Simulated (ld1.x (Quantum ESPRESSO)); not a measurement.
# An RRKJ potential for W, from input to tests, part 2 of 2

Task: generate the file, and judge it by its errors in other configurations, its logarithmic derivatives, its ghosts and its cutoff.

ld1.x (Quantum ESPRESSO) 7.5; PBE, scalar-relativistic. The steps go on from the part before.

## 3. Transferability test

W.test.in reads:

```
 &input
   title='W', zed=74., rel=1, dft='PBE', iswitch=2,
   config='[Xe] 4f14 5d4 6s2 6p0'
 /
 &test
   file_pseudo='W.UPF', nconf=8,
   configts(1)='5d4 6s2 6p0',
   configts(2)='5d4 6s1 6p0',
   configts(3)='5d4 6s0 6p0',
   configts(4)='5d3 6s0 6p0',
   configts(5)='5d4 6s1.5 6p0',
   configts(6)='5d5 6s1 6p0',
   configts(7)='5d4 6s0 6p1',
   configts(8)='5d4.5 6s1.5 6p0'
 /
```

Run with:

```
$ ld1.x < W.test.in > W.test.out
```

W.test.out, the pseudopotential blocks, each with the warnings that came before it:

```text
     ---------------------- Testing the pseudopotential ----------------------

     W
     scalar relativistic calculation

     atomic number is 74.00   valence charge is  6.00
     dft =PBE   lsd =0 sic =0 latt =0  beta=0.20 tr2=1.0E-14
     mesh =1273 r(mesh) =  99.08072 xmin = -7.00 dx = 0.01250

     n l     nl             e AE (Ry)        e PS (Ry)    De AE-PS (Ry)
     3 2     5D   1( 4.00)       -0.32927       -0.32927       -0.00000
     1 0     6S   1( 2.00)       -0.41988       -0.41988        0.00000
     2 1     6P   1( 0.00)       -0.10005       -0.10005        0.00000

     eps = 2.8E-15  iter = 23

     Etot =  -32285.036163 Ry,  -16142.518081 Ha, -439260.294495 eV
     Etotps =   -14.591199 Ry,      -7.295599 Ha,    -198.523369 eV

     Ekin =      12.998511 Ry,       6.499255 Ha,     176.853750 eV
     Encl =     -39.543753 Ry,     -19.771876 Ha,    -538.020163 eV
     Ehrt =      13.425768 Ry,       6.712884 Ha,     182.666881 eV
     Ecxc =      -3.372189 Ry,      -1.686094 Ha,     -45.880963 eV
     Epseu=       1.900464 Ry,       0.950232 Ha,      25.857126 eV

     ---------------------- End of pseudopotential test ----------------------

     Warning: n=2, l=1 expected 0 nodes, found 1
     ---------------------- Testing the pseudopotential ----------------------

     W
     scalar relativistic calculation

     atomic number is 74.00   valence charge is  6.00
     dft =PBE   lsd =0 sic =0 latt =0  beta=0.20 tr2=1.0E-14
     mesh =1273 r(mesh) =  99.08072 xmin = -7.00 dx = 0.01250

     n l     nl             e AE (Ry)        e PS (Ry)    De AE-PS (Ry)
     3 2     5D   1( 4.00)       -0.86192       -0.86023       -0.00169
     1 0     6S   1( 1.00)       -0.89530       -0.89342       -0.00187
     2 1     6P   1( 0.00)       -0.50053       -0.63573        0.13520  !

     eps = 2.9E-15  iter = 20

     Etot =  -32284.383265 Ry,  -16142.191633 Ha, -439251.411371 eV
     Etotps =   -13.938687 Ry,      -6.969343 Ha,    -189.645496 eV
     dEtot_ae =       0.652898 Ry
     dEtot_ps =       0.652512 Ry,   Delta E=       0.000386 Ry

     Ekin =      13.513287 Ry,       6.756644 Ha,     183.857640 eV
     Encl =     -36.567614 Ry,     -18.283807 Ha,    -497.527732 eV
     Ehrt =      10.476454 Ry,       5.238227 Ha,     142.539415 eV
     Ecxc =      -2.988105 Ry,      -1.494052 Ha,     -40.655234 eV
     Epseu=       1.627290 Ry,       0.813645 Ha,      22.140414 eV

     ---------------------- End of pseudopotential test ----------------------

     ---------------------- Testing the pseudopotential ----------------------

     W
     scalar relativistic calculation

     atomic number is 74.00   valence charge is  6.00
     dft =PBE   lsd =0 sic =0 latt =0  beta=0.20 tr2=1.0E-14
     mesh =1273 r(mesh) =  99.08072 xmin = -7.00 dx = 0.01250

     n l     nl             e AE (Ry)        e PS (Ry)    De AE-PS (Ry)
     3 2     5D   1( 4.00)       -1.46122       -1.45365       -0.00758  !
     1 0     6S   1( 0.00)       -1.41739       -1.40541       -0.01198  !
     2 1     6P   1( 0.00)       -0.95514       -0.95514        0.00000

     eps = 7.7E-15  iter = 17

     Etot =  -32283.230847 Ry,  -16141.615423 Ha, -439235.731921 eV
     Etotps =   -12.791687 Ry,      -6.395844 Ha,    -174.039769 eV
     dEtot_ae =       1.805316 Ry
     dEtot_ps =       1.799511 Ry,   Delta E=       0.005804 Ry

     Ekin =      14.021112 Ry,       7.010556 Ha,     190.766949 eV
     Encl =     -33.127801 Ry,     -16.563900 Ha,    -450.726688 eV
     Ehrt =       7.724962 Ry,       3.862481 Ha,     105.103456 eV
     Ecxc =      -2.588508 Ry,      -1.294254 Ha,     -35.218449 eV
     Epseu=       1.178548 Ry,       0.589274 Ha,      16.034964 eV

     ---------------------- End of pseudopotential test ----------------------

     ---------------------- Testing the pseudopotential ----------------------

     W
     scalar relativistic calculation

     atomic number is 74.00   valence charge is  6.00
     dft =PBE   lsd =0 sic =0 latt =0  beta=0.20 tr2=1.0E-14
     mesh =1273 r(mesh) =  99.08072 xmin = -7.00 dx = 0.01250

     n l     nl             e AE (Ry)        e PS (Ry)    De AE-PS (Ry)
     3 2     5D   1( 3.00)       -2.28639       -2.27924       -0.00715  !
     1 0     6S   1( 0.00)       -2.08186       -2.05872       -0.02314  !
     2 1     6P   1( 0.00)       -1.53018       -1.53018        0.00000

     eps = 9.8E-15  iter = 14

     Etot =  -32281.365306 Ry,  -16140.682653 Ha, -439210.349951 eV
     Etotps =   -10.933220 Ry,      -5.466610 Ha,    -148.754038 eV
     dEtot_ae =       3.670856 Ry
     dEtot_ps =       3.657978 Ry,   Delta E=       0.012878 Ry

     Ekin =      11.696773 Ry,       5.848386 Ha,     159.142699 eV
     Encl =     -26.396135 Ry,     -13.198068 Ha,    -359.137715 eV
     Ehrt =       4.643348 Ry,       2.321674 Ha,      63.175974 eV
     Ecxc =      -1.913330 Ry,      -0.956665 Ha,     -26.032184 eV
     Epseu=       1.036124 Ry,       0.518062 Ha,      14.097188 eV

     ---------------------- End of pseudopotential test ----------------------

     ---------------------- Testing the pseudopotential ----------------------

     W
     scalar relativistic calculation

     atomic number is 74.00   valence charge is  6.00
     dft =PBE   lsd =0 sic =0 latt =0  beta=0.20 tr2=1.0E-14
     mesh =1273 r(mesh) =  99.08072 xmin = -7.00 dx = 0.01250

     n l     nl             e AE (Ry)        e PS (Ry)    De AE-PS (Ry)
     3 2     5D   1( 4.00)       -0.58620       -0.58560       -0.00060
     1 0     6S   1( 1.50)       -0.65091       -0.65045       -0.00046
     2 1     6P   1( 0.00)       -0.29183       -0.29183        0.00000

     eps = 5.5E-15  iter = 30

     Etot =  -32284.769172 Ry,  -16142.384586 Ha, -439256.661901 eV
     Etotps =   -14.324205 Ry,      -7.162103 Ha,    -194.890738 eV
     dEtot_ae =       0.266991 Ry
     dEtot_ps =       0.266994 Ry,   Delta E=      -0.000003 Ry

     Ekin =      13.258549 Ry,       6.629275 Ha,     180.391753 eV
     Encl =     -38.120042 Ry,     -19.060021 Ha,    -518.649600 eV
     Ehrt =      11.939495 Ry,       5.969747 Ha,     162.445099 eV
     Ecxc =      -3.184871 Ry,      -1.592436 Ha,     -43.332381 eV
     Epseu=       1.782665 Ry,       0.891332 Ha,      24.254391 eV

     ---------------------- End of pseudopotential test ----------------------

     ---------------------- Testing the pseudopotential ----------------------

     W
     scalar relativistic calculation

     atomic number is 74.00   valence charge is  6.00
     dft =PBE   lsd =0 sic =0 latt =0  beta=0.20 tr2=1.0E-14
     mesh =1273 r(mesh) =  99.08072 xmin = -7.00 dx = 0.01250

     n l     nl             e AE (Ry)        e PS (Ry)    De AE-PS (Ry)
     3 2     5D   1( 5.00)       -0.24382       -0.24231       -0.00150
     1 0     6S   1( 1.00)       -0.37816       -0.37896        0.00080
     2 1     6P   1( 0.00)       -0.08390       -0.08536        0.00146

     eps = 3.0E-15  iter = 20

     Etot =  -32284.923063 Ry,  -16142.461532 Ha, -439258.755698 eV
     Etotps =   -14.476593 Ry,      -7.238297 Ha,    -196.964085 eV
     dEtot_ae =       0.113099 Ry
     dEtot_ps =       0.114605 Ry,   Delta E=      -0.001506 Ry

     Ekin =      14.722376 Ry,       7.361188 Ha,     200.308128 eV
     Encl =     -41.156176 Ry,     -20.578088 Ha,    -559.958299 eV
     Ehrt =      13.911869 Ry,       6.955935 Ha,     189.280622 eV
     Ecxc =      -3.497670 Ry,      -1.748835 Ha,     -47.588229 eV
     Epseu=       1.543008 Ry,       0.771504 Ha,      20.993693 eV

     ---------------------- End of pseudopotential test ----------------------

     BEWARE! Errors in PS-KS equations
     ---------------------- Testing the pseudopotential ----------------------

     W
     scalar relativistic calculation

     atomic number is 74.00   valence charge is  6.00
     dft =PBE   lsd =0 sic =0 latt =0  beta=0.20 tr2=1.0E-14
     mesh =1273 r(mesh) =  99.08072 xmin = -7.00 dx = 0.01250

     n l     nl             e AE (Ry)        e PS (Ry)    De AE-PS (Ry)
     3 2     5D   1( 4.00)       -0.95514       -1.45365        0.49851  !
     1 0     6S   1( 0.00)       -0.96177       -1.25031        0.28853  !
     2 1     6P   1( 1.00)       -0.55469       -0.55469        0.00000

     eps = 1.4E-15  iter = 30

     Etot =  -32283.982473 Ry,  -16141.991236 Ha, -439245.958312 eV
     Etotps =   -13.346380 Ry,      -6.673190 Ha,    -181.586749 eV
     dEtot_ae =       1.053690 Ry
     dEtot_ps =       1.244819 Ry,   Delta E=      -0.191129 Ry

     Ekin =      13.466419 Ry,       6.733209 Ha,     183.219964 eV
     Encl =     -33.127800 Ry,     -16.563900 Ha,    -450.726682 eV
     Ehrt =       7.724961 Ry,       3.862481 Ha,     105.103455 eV
     Ecxc =      -2.588508 Ry,      -1.294254 Ha,     -35.218449 eV
     Epseu=       1.178548 Ry,       0.589274 Ha,      16.034963 eV

     ---------------------- End of pseudopotential test ----------------------

     ---------------------- Testing the pseudopotential ----------------------

     W
     scalar relativistic calculation

     atomic number is 74.00   valence charge is  6.00
     dft =PBE   lsd =0 sic =0 latt =0  beta=0.20 tr2=1.0E-14
     mesh =1273 r(mesh) =  99.08072 xmin = -7.00 dx = 0.01250

     n l     nl             e AE (Ry)        e PS (Ry)    De AE-PS (Ry)
     3 2     5D   1( 4.50)       -0.28400       -0.28310       -0.00090
     1 0     6S   1( 1.50)       -0.39787       -0.39819        0.00032
     2 1     6P   1( 0.00)       -0.09129       -0.09204        0.00075

     eps = 3.9E-15  iter = 28

     Etot =  -32284.985079 Ry,  -16142.492540 Ha, -439259.599471 eV
     Etotps =   -14.539655 Ry,      -7.269827 Ha,    -197.822077 eV
     dEtot_ae =       0.051083 Ry
     dEtot_ps =       0.051544 Ry,   Delta E=      -0.000461 Ry

     Ekin =      13.905019 Ry,       6.952510 Ha,     189.187424 eV
     Encl =     -40.398500 Ry,     -20.199250 Ha,    -549.649587 eV
     Ehrt =      13.677566 Ry,       6.838783 Ha,     186.092759 eV
     Ecxc =      -3.436545 Ry,      -1.718273 Ha,     -46.756578 eV
     Epseu=       1.712805 Ry,       0.856403 Ha,      23.303904 eV

     ---------------------- End of pseudopotential test ----------------------
```

1 test gave no usable energy difference (5d4 6s0 6p1).

Excitation and ionisation energies from 5d4 6s2 6p0, with the error of the potential. A star marks tests that logged a warning.

```tsv
valence configuration	charge	ΔE all-electron (eV)	error AE − PS (meV)
5d4 6s1 6p0 *	+1	8.883	+5.3
5d4 6s0 6p0	+2	24.563	+79
5d3 6s0 6p0	+3	49.945	+175
5d4 6s1.5 6p0	+0.5	3.633	0.0
5d5 6s1 6p0	0	1.539	-20
5d4.5 6s1.5 6p0	0	0.695	-6.3
```

## 4. Logarithmic derivatives

Taken from the files of the generation run. The phase is arctan(r·u′/u) with u = r·R, unwrapped, with energies in Ry. A pole is an energy at which the radial function vanishes at the test radius. The pseudo phase is shifted by a multiple of π to meet the all-electron one at the reference energy. Levels narrower than the energy grid can be missing from the poles. The last column is the largest difference on the grid between −1 and +1 Ry.

| channel | radius (bohr) | reference (Ry) | poles AE | poles PS | window around the reference with phases within 0.05 rad (Ry) | largest difference near zero (rad) |
| --- | --- | --- | --- | --- | --- | --- |
| s | 3.29 | -0.42 | 0.58 | 0.54, 3.48 | below 1.5 | 0.014 |
| p | 3.29 | -0.10 | 1.68 | 1.50 | below 2.0 | 0.017 |
| d | 3.29 | -0.33 | -0.10, 3.68 | -0.10, 3.66 | the whole range | 0.001 |

Phases (rad) along the scan:

| E (Ry) | p AE | p PS | d AE | d PS |
| --- | --- | --- | --- | --- |
| -2.00 | 1.334 | 1.330 | 1.349 | 1.348 |
| -1.52 | 1.289 | 1.285 | 1.309 | 1.309 |
| -1.04 | 1.211 | 1.208 | 1.227 | 1.226 |
| -0.56 | 1.035 | 1.032 | 0.766 | 0.765 |
| -0.08 | 0.377 | 0.377 | -1.592 | -1.592 |
| 0.40 | -0.995 | -1.008 | -1.815 | -1.815 |
| 0.88 | -1.383 | -1.400 | -2.030 | -2.031 |
| 1.36 | -1.517 | -1.541 | -2.699 | -2.707 |
| 1.84 | -1.594 | -1.632 | -4.063 | -4.071 |
| 2.32 | -1.654 | -1.730 | -4.460 | -4.463 |
| 2.80 | -1.720 | -1.927 | -4.596 | -4.598 |
| 3.28 | -1.816 | -3.102 | -4.669 | -4.671 |
| 3.76 | -2.032 | -4.373 | -4.720 | -4.722 |
| 4.24 | -2.938 | -4.571 | -4.764 | -4.767 |
| 4.72 | -4.180 | -4.649 | -4.810 | -4.815 |

## 5. Cutoff and ghost test in a Bessel basis

This step uses the generator's waves and projectors in a separate script. Basis: spherical Bessel functions vanishing at 20 bohr, q² up to the cutoff; potential fixed at the reference.

All-electron valence levels (Ry): 6s -0.4199, 6p -0.1001, 5d -0.3293. The lowest levels of each channel (Ry) by cutoff; the last column sums, over occupied levels, occupation times the distance from the level at 400 Ry. A positive value at high cutoff is not a bound level.

| cutoff (Ry) | s #1 | s #2 | p #1 | p #2 | d #1 | f #1 | Σ f·Δε (mRy) |
| --- | --- | --- | --- | --- | --- | --- | --- |
| 8 | -3.5959 | -0.4017 | -0.1018 | 0.0465 | -0.0758 | 0.1094 | 1050.6 |
| 12 | -6.0056 | -0.4119 | -1.2151 | -0.1000 | -0.1991 | 0.1094 | 537.1 |
| 21 | -7.9830 | -0.4195 | -2.8610 | -0.1000 | -0.3131 | 0.1094 | 65.8 |
| 30 | -8.3510 | -0.4199 | -3.3901 | -0.1000 | -0.3228 | 0.1094 | 26.1 |
| 40 | -8.4520 | -0.4199 | -3.5182 | -0.1000 | -0.3238 | 0.1094 | 22.3 |
| 50 | -8.4686 | -0.4199 | -3.5517 | -0.1000 | -0.3267 | 0.1094 | 10.6 |
| 55 | -8.4707 | -0.4199 | -3.5560 | -0.1000 | -0.3277 | 0.1094 | 6.5 |
| 70 | -8.4725 | -0.4199 | -3.5595 | -0.1000 | -0.3291 | 0.1094 | 0.7 |
| 90 | -8.4726 | -0.4199 | -3.5599 | -0.1001 | -0.3292 | 0.1094 | 0.3 |
| 400 | -8.4726 | -0.4199 | -3.5600 | -0.1001 | -0.3293 | 0.1094 | 0.0 |

The sum stays within 10 mRy from 55 Ry and within 1 mRy from 70 Ry. The sum leaves out empty levels, which can need more. Ghost test: ghost states, bound below the all-electron valence or empty levels of the same l: s at -115.3 eV, p at -48.4 eV.

## 6. What came out

This closing draws on all 2 parts.

```
                                                quantity                                        value
               cutoffs for 10 and 1 mRy, occupied levels                              55 Ry and 70 Ry
                                            bound ghosts              s at -115.28 eV, p at -48.44 eV
                            largest test error (AE − PS)  +175 meV, for 5d3 6s0 6p0 (1 test unsolved)
largest phase difference near zero energy, channels read                                    0.017 rad
```

**Reading.** It has a bound ghost (s, p), a state that the atom doesn't have, and that rules the file out. By total energies transferability is poor: the largest error is 175 meV on 49.9 eV, for 5d3 6s0 6p0. That test lies far up in energy; among those under 40 eV, nearer to bonding, the largest error is 79 meV. Of the tests 1 gave no usable energy difference, which is a warning in itself. The potential is of middling hardness: the looser tolerance needs 55 Ry. The slowest occupied level is 5d: taken alone it needs 60 Ry to come within 1 mRy, against 21 Ry for 6s. Near zero energy the phases of the channels with partial waves agree within 0.017 rad. These are tests on the free atom; a crystal test is still owed.

Run time: the run behind this took 2 s of wall time on one thread of Arm Neoverse V1. The machine was shared with other jobs.
